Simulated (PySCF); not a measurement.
# C2H7AlO: the cost of one run

Method: levels as typed in each script, gas phase, geometry from GFN2-xTB; program: PySCF 2.14.0.

## 1. Starting geometry

SMILES `C[Al](C)O`, 11 atoms, charge 0, spin multiplicity 1.

Bond lengths: C1–Al2 1.999 Å, C1–H5 1.093 Å, C1–H6 1.093 Å, C1–H7 1.091 Å, Al2–C3 1.999 Å, Al2–O4 1.647 Å, C3–H8 1.091 Å, C3–H9 1.093 Å, C3–H10 1.093 Å, O4–H11 0.946 Å. Angles: Al2–C1–H5 111.3°, Al2–C1–H6 111.3°, Al2–C1–H7 113.2°, H5–C1–H6 106.2°, H5–C1–H7 107.4°, H6–C1–H7 107.0°, C1–Al2–C3 124.3°, C1–Al2–O4 117.9°, C3–Al2–O4 117.8°, Al2–C3–H8 113.2°, Al2–C3–H9 111.3°, Al2–C3–H10 111.4°, H8–C3–H9 107.4°, H8–C3–H10 107.0°, H9–C3–H10 106.2°, Al2–O4–H11 179.9°.

As a file:

```
C     1.7685   -0.8798   -0.0009
Al    0.0002    0.0524    0.0048
C    -1.7672   -0.8820   -0.0009
O    -0.0017    1.6999   -0.0016
H     2.4166   -0.5078    0.7973
H     2.3072   -0.7058   -0.9364
H     1.6844   -1.9603    0.1235
H    -1.6817   -1.9624    0.1235
H    -2.4157   -0.5108    0.7973
H    -2.3061   -0.7088   -0.9364
H    -0.0021    2.6458   -0.0075
```

## 2. Excited states (PBE0/def2-svpd)

Contents of input.py:

```python
import numpy as np
from pyscf import gto, scf, dft, tdscf
from pyscf.scf import atom_ks, atom_hf
from scipy.linalg import block_diag

def solve(mol, dm0=None, hcore=None):
    mf = (dft.UKS if mol.spin else dft.RKS)(mol, xc='pbe0')
    mf.grids.level = 3
    mf = mf.density_fit(auxbasis='def2-universal-jkfit')
    mf.conv_tol, mf.max_cycle = 1e-8, 80
    if hcore is not None:
        mf.get_hcore = lambda *args: hcore
    mf.kernel(dm0)
    if not mf.converged:
        mf = mf.newton().run(mf.mo_coeff, mf.mo_occ, max_cycle=30)
    assert mf.converged, 'SCF not converged'
    return mf

mol = gto.M(atom='''
C      1.76851    -0.87979    -0.00093
Al     0.00023     0.05245     0.00480
C     -1.76720    -0.88202    -0.00093
O     -0.00167     1.69989    -0.00157
H      2.41658    -0.50776     0.79729
H      2.30715    -0.70584    -0.93637
H      1.68437    -1.96026     0.12351
H     -1.68169    -1.96239     0.12351
H     -2.41574    -0.51082     0.79729
H     -2.30606    -0.70876    -0.93637
H     -0.00208     2.64584    -0.00746
''', basis='def2-svpd', charge=0, spin=0, verbose=4)
mf = solve(mol)
td = mf.TDA()
td.nstates, td.singlet, td.conv_tol = 6, True, 1e-5
td.kernel()
td.analyze()
x, y = np.array([p[0] for p in td.xy]), np.array([p[1] + 0 * p[0] for p in td.xy])
f, mu = td.oscillator_strength(), td.transition_dipole()
nto = [td.get_nto(state=i + 1, verbose=4) for i in range(len(td.e))]
# spherically averaged free atoms, for the promolecule
atm = atom_ks.get_atm_nrks(mol, xc='pbe0')
pro = block_diag(*[(atm[a[0]][2] * atm[a[0]][3]) @ atm[a[0]][2].T for a in mol._atom])
np.savez('result.npz', e=td.e, f=f, ok=td.converged, w=[n[0] for n in nto], nto=[n[1] for n in nto], x=x, y=y, c=mf.mo_coeff, occ=mf.mo_occ, eps=mf.mo_energy, pro=pro, mu=mu)
```

Command:

```
$ OMP_NUM_THREADS=1 python input.py
```

Q: Estimate wall time and peak memory on 1 thread of Intel Xeon Platinum 8259CL at 2.50GHz (Skylake/Cascade Lake), shared host.

About 3.5 min, with a peak of 0.72 GiB.
